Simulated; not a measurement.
**GaReSi: one run, from forces to fields**

One self-consistent run on GaReSi (an amorphous model cell), nothing relaxed, to see its forces and stress, its levels, and how its atoms share the electrons.

All numbers below are computed with an electronic-structure code (DFT, r2SCAN, collinear spin, plane waves, PAW).

**1. Geometry**

Cell: a = 4.487 Å, b = 4.353 Å, c = 4.552 Å, α = 94.44°, β = 82.65°, γ = 99.98°. Nearest neighbours (Å): Re1: 4 Si at 2.27 to 2.48, 1 Ga at 2.61; Re2: 2 Si at 2.41 to 2.48, 4 Ga at 2.49 to 2.66, 2 Re at 2.65 to 2.72; Ga3: 2 Ga at 2.32 to 2.38, 2 Si at 2.33 to 2.51, 2 Re at 2.49 to 2.50; Ga4: 2 Si at 2.29 to 2.30, 2 Ga at 2.32 to 2.38, 2 Re at 2.51 to 2.61; Si5: 1 Si at 2.17, 3 Ga at 2.29 to 2.51, 2 Re at 2.43 to 2.48; Si6: 1 Si at 2.17, 4 Re at 2.27 to 2.48, 1 Ga at 2.33.

Structure file:

```
CELL_PARAMETERS angstrom
4.36723 -1.02951 0.07102
0.24865 4.34600 0.02921
0.42851 -0.40773 4.51349
ATOMIC_POSITIONS crystal
Re 0.34371 0.19422 0.38726
Re 0.44119 0.67364 0.04202
Ga 0.96703 0.63566 0.80257
Ga 0.89536 0.73449 0.32520
Si 0.86914 0.21751 0.16934
Si 0.26865 0.11973 0.88119
```

Its first density is an earlier solution for the same cell, read from a checkpoint. That solution has no atom with a moment over 0.3 μB. Earlier runs from 8 starts met 2 states, and this was the lowest.

**2. The calculation**

Contents of input.yaml:

```yaml
crystal:
  lattice:
    - [4.367233, -1.029508, 0.071019]
    - [0.248645, 4.345997, 0.029213]
    - [0.428507, -0.40773, 4.513494]
  atoms:
    - { symbol: Re, position: [0.34371, 0.194224, 0.387258] }
    - { symbol: Re, position: [0.441192, 0.67364, 0.04202] }
    - { symbol: Ga, position: [0.967033, 0.635662, 0.802568] }
    - { symbol: Ga, position: [0.895356, 0.734492, 0.325204] }
    - { symbol: Si, position: [0.869143, 0.217505, 0.169338] }
    - { symbol: Si, position: [0.268646, 0.119731, 0.88119] }
kpoints:
  mp_grid: { grid: [4, 4, 4], shift: [0.5, 0.0, 0.5] }
magnetization:
  spin_polarized: true
scf:
  occupations: { method: fermi_dirac }
  lower_state_search: "off"
  max_iter: 200
hamiltonian:
  pseudopotentials: { kind: paw }
  xc: r2scan
basis:
  ecutwfc: 500
  fft_grid_basis: typed
output:
  forces: true
  stress: true
  eigenvalues: true
  bader: true
  populations: true
  elf: true
  write_potential: true
  volumetric_format: npy
  dos:
    e_range: [-12, 8]
    de: 0.05
    projected: { site_lists: { Ga: [Ga], Re: [Re], Si: [Si] } }
checkpoint:
  read: saved_state
```

The log of the run (excerpt; [...] marks lines left out):

```text
Warning: RAYON_NUM_THREADS=1 ignored (pool sized by the plan → 1); use --threads N
band count auto-derived: 43 (N_el = 64.0; filled up to band 32; 39 by the electrons, moments and atoms)
[...]
Pseudopotentials: kind: paw
Pseudopotential: Re, paw, valence charge 15, recommended cutoff 500 eV (meta_gga), Re.paw
Pseudopotential: Ga, paw, valence charge 13, recommended cutoff 500 eV (meta_gga), Ga.paw
Pseudopotential: Si, paw, valence charge 4, recommended cutoff 500 eV (meta_gga), Si.paw
Functional definition: r2SCAN
[...]
Crystal: 6 atoms, lattice volume = 86.721 Å³
Basis set: ecut = 500 eV, 2193 PW (Γ), exchange–correlation on 144×128×144 points (64 copies of the dense FFT grid, shifted against one another)
Bands: 43, of which v1, the nominal top of the filled ones, is band 32 counted from 1 (31 counted from 0)
Symmetry: 1 space group operations
Space group: P1 (ITA 1), of the structure as read, at distance tolerance 4.4e-5 Å
k-points: 32 of 64 (time reversal used)
[...]
SCF iter   1: F=-30615.207264 eV  HF=-30615.183570 eV  |F-HF|=2.37e-2  |Δ(HF+E_count)|=         —  Δρ=2.04e-3 (↑2.04e-3 ↓2.04e-3)  dr2=1.48e-3  dr2_τ=4.65e-4  dr2_m=0.00e0  M=0.000 μB ∫|m|=0.000 μB  β_m=0.30  ethr=2.76e-6  ⟨swp⟩=3.0  Hψ=9175  notcnv=0
[...]
spin=Collinear: Kerker preconditioning applied to the charge; magnetization (m = ρ↑ − ρ↓) channel mixes plain (no charge-response kernel on spin).
[...]
Free energy (F): -30615.208698 eV
[...]
E sigma→0 (E₀):  -30615.151963 eV
Entropy (-TS):   -0.113469 eV (-18.912 meV/atom)
Fermi energy:    15.860952 eV
[...]
--- Forces (eV/Å), atoms counted from 1 ---
  atom   1  Re     0.69163022     1.18389653    -0.21957260
  atom   2  Re     1.18231165    -0.47945253     0.07201560
  atom   3  Ga    -0.53719444    -1.45031981    -2.01537963
  atom   4  Ga    -0.36897892     0.31042000     2.69703005
  atom   5  Si    -2.70521931    -0.10521199     0.74889731
  atom   6  Si     1.73745170     0.54061704    -1.28301575
[...]
--- Stress (GPa, compression-positive) ---
       18.116442       0.663352       0.849843
        0.663351      26.661835      -5.192142
        0.849843      -5.192141      42.762162
  P = ⅓ Tr σ = 29.1801 GPa (291.801 kbar)
--- Band table (eV; the first three rows and the last of 64) ---
[...]
--- Löwdin populations: 6 sites ---
  site symbol       q [e]    m [muB]
     0     Re     14.7452     0.0000
     1     Re     14.7319     0.0000
     2     Ga     13.1599     0.0000
     3     Ga     13.2544     0.0000
     4     Si      3.7790     0.0000
     5     Si      3.8945     0.0000
  spilling = 0.006797 (of n_electrons = 64.000000)
--- Bader charges: 6 sites ---
  site symbol  charge [e]  shift [e]    m [muB]
     0     Re     -0.6769     0.0238     0.0000
     1     Re     -0.3320     0.0043     0.0000
     2     Ga      0.1848     0.0010     0.0000
     3     Ga      0.1145     0.0005     0.0000
     4     Si     -0.1355     0.0092     0.0000
     5     Si      0.8451     0.0368     0.0000
  estimated error of the sums over rays = 9.6e-4 e
```

Run time: 3.4 min. Hardware: 1 thread of an x86-64 CPU, shared host; peak memory 0.66 GiB.

**3. Forces and stress**

The largest forces, with each atom's nearest neighbour:

```csv
atom,force (eV/Å),nearest,distance (Å),direction
Si5,2.809,Si6,2.17,away from it
Ga4,2.740,Si5,2.29,(others are as near)
Ga3,2.540,Ga4,2.32,(others are as near)
Si6,2.226,Si5,2.17,away from it
Re1,1.389,Si6,2.27,across
Re2,1.278,Si6,2.41,away from it
```

Diagonalising the stress gives 17.99, 25.24, 44.31 GPa, so P = 29.18 GPa (positive in compression).

**4. Total and projected density of states**

Counts of states in windows (eV from the Fermi level; tetrahedra), total and projected:

| from | to | total | Ga s | Ga p | Re d | Si s | Si p |
| --- | --- | --- | --- | --- | --- | --- | --- |
| -4.5 | -4.0 | 1.74 | 0.06 | 0.29 | 0.89 | 0.05 | 0.36 |
| -4.0 | -3.5 | 1.69 | 0.04 | 0.27 | 1.04 | 0.03 | 0.23 |
| -3.5 | -3.0 | 1.98 | 0.04 | 0.27 | 1.26 | 0.03 | 0.26 |
| -3.0 | -2.5 | 2.00 | 0.05 | 0.25 | 1.33 | 0.03 | 0.25 |
| -2.5 | -2.0 | 1.62 | 0.05 | 0.20 | 1.00 | 0.03 | 0.25 |
| -2.0 | -1.5 | 0.91 | 0.03 | 0.12 | 0.50 | 0.02 | 0.18 |
| -1.5 | -1.0 | 1.77 | 0.09 | 0.21 | 1.03 | 0.04 | 0.28 |
| -1.0 | -0.5 | 1.91 | 0.07 | 0.18 | 1.23 | 0.07 | 0.24 |
| -0.5 | 0.0 | 2.04 | 0.08 | 0.21 | 1.28 | 0.07 | 0.27 |
| 0.0 | 0.5 | 1.46 | 0.04 | 0.15 | 0.94 | 0.04 | 0.18 |
| 0.5 | 1.0 | 1.37 | 0.06 | 0.16 | 0.88 | 0.03 | 0.14 |
| 1.0 | 1.5 | 1.37 | 0.05 | 0.18 | 0.79 | 0.05 | 0.17 |
| 1.5 | 2.0 | 1.56 | 0.07 | 0.24 | 0.78 | 0.08 | 0.23 |
| 2.0 | 2.5 | 1.32 | 0.08 | 0.23 | 0.57 | 0.07 | 0.21 |
| 2.5 | 3.0 | 1.08 | 0.05 | 0.18 | 0.44 | 0.06 | 0.20 |
| 3.0 | 3.5 | 0.97 | 0.06 | 0.18 | 0.29 | 0.07 | 0.19 |

**5. Charges**

By element, from the tables in the log (a charge is positive for electrons lost):

| element | atoms | Bader charge (e) | Bader volume (Å³) | Löwdin charge (e) |
| --- | --- | --- | --- | --- |
| Re | 2 | -0.68 to -0.33 | 17.9 to 19.4 | +0.25 to +0.27 |
| Ga | 2 | +0.11 to +0.18 | 12.6 to 13.2 | -0.25 to -0.16 |
| Si | 2 | -0.14 to +0.85 | 10.2 to 13.5 | +0.10 to +0.22 |

The Löwdin projection spills 0.7 % of the electrons and depends on the orbitals chosen; where it disagrees with Bader's partition, neither is an observable.

**6. Real-space fields**

Maps in the plane spanned by a and c at height 0.194 along b (axes of the input's cell), one cell: a runs left to right (14 points from zero), c bottom to top (14 points), 83° apart. These are the smooth PAW fields, not the true ones near the nuclei.

Valence density. Ten steps from '0' (0.04 e/Å³) to '9' (6.89 e/Å³), finer at the low end (step k begins (100^(k/10) - 1)/99 of the way up):
```
44432333211233
33322333111122
23343433100001
12344443100000
12345543210000
12456654210001
23579985321111
33689997432222
34689998543333
44579997544333
44456765444212
44444443344202
44444433333323
44444433222334
```

ELF. Ten even steps from '0' (0.03) to '9' (0.86):
```
99511355212589
77412255300256
45655676300012
25788997410000
24565565410000
22344433321001
22378874233333
52486486346666
74486377368767
86368886488535
67534553487332
57654322476242
88876654456334
99744675335679
```

Atoms within 0.2 Å of the plane, in fractions of a and c: Re at (0.34, 0.39), Si at (0.87, 0.17).

Along short contacts, where the density is least:

```
contact  length (Å)  minimum at (fraction)  density (e/Å³)   ELF
Si5–Si6       2.166       no inner minimum               –     –
Re1–Si6       2.271       no inner minimum               –     –
Ga4–Si5       2.295       no inner minimum               –     –
Ga3–Ga4       2.320                   0.50           0.450  0.47
```

**7. What came out**

| quantity | value |
| --- | --- |
| largest force | 2.809 eV/Å on Si5 |
| pressure | 29.2 GPa |
| formation energy (elements from separate runs) | 0.86 eV/atom |
| character | metal |
| density of states, mean within 0.25 eV of the Fermi level | 3.9 per eV per cell |
| Bader charges | Re -0.68 to -0.33, Ga +0.11 to +0.18, Si -0.14 to +0.85 e |
| moments | none |

What this shows: It is a metal; within 0.25 eV of the Fermi level the density of states averages 3.9 per eV per cell, mostly Re d (63 %) and Si p (13 %). Forces reach 2.8 eV/Å, so the geometry is far from rest and the levels are not those of the relaxed cell. The state carries no moments. Set against separate runs on the elements (Re hcp, alpha-Ga (Cmce), Si diamond), it forms at 0.86 eV per atom, so at this geometry it is not bound against them. Si5 feels the largest force, 2.81 eV/Å, so the positions are not relaxed.

Limits of this run: the input typed no starting moments; the k mesh is coarse if the cell is a metal.
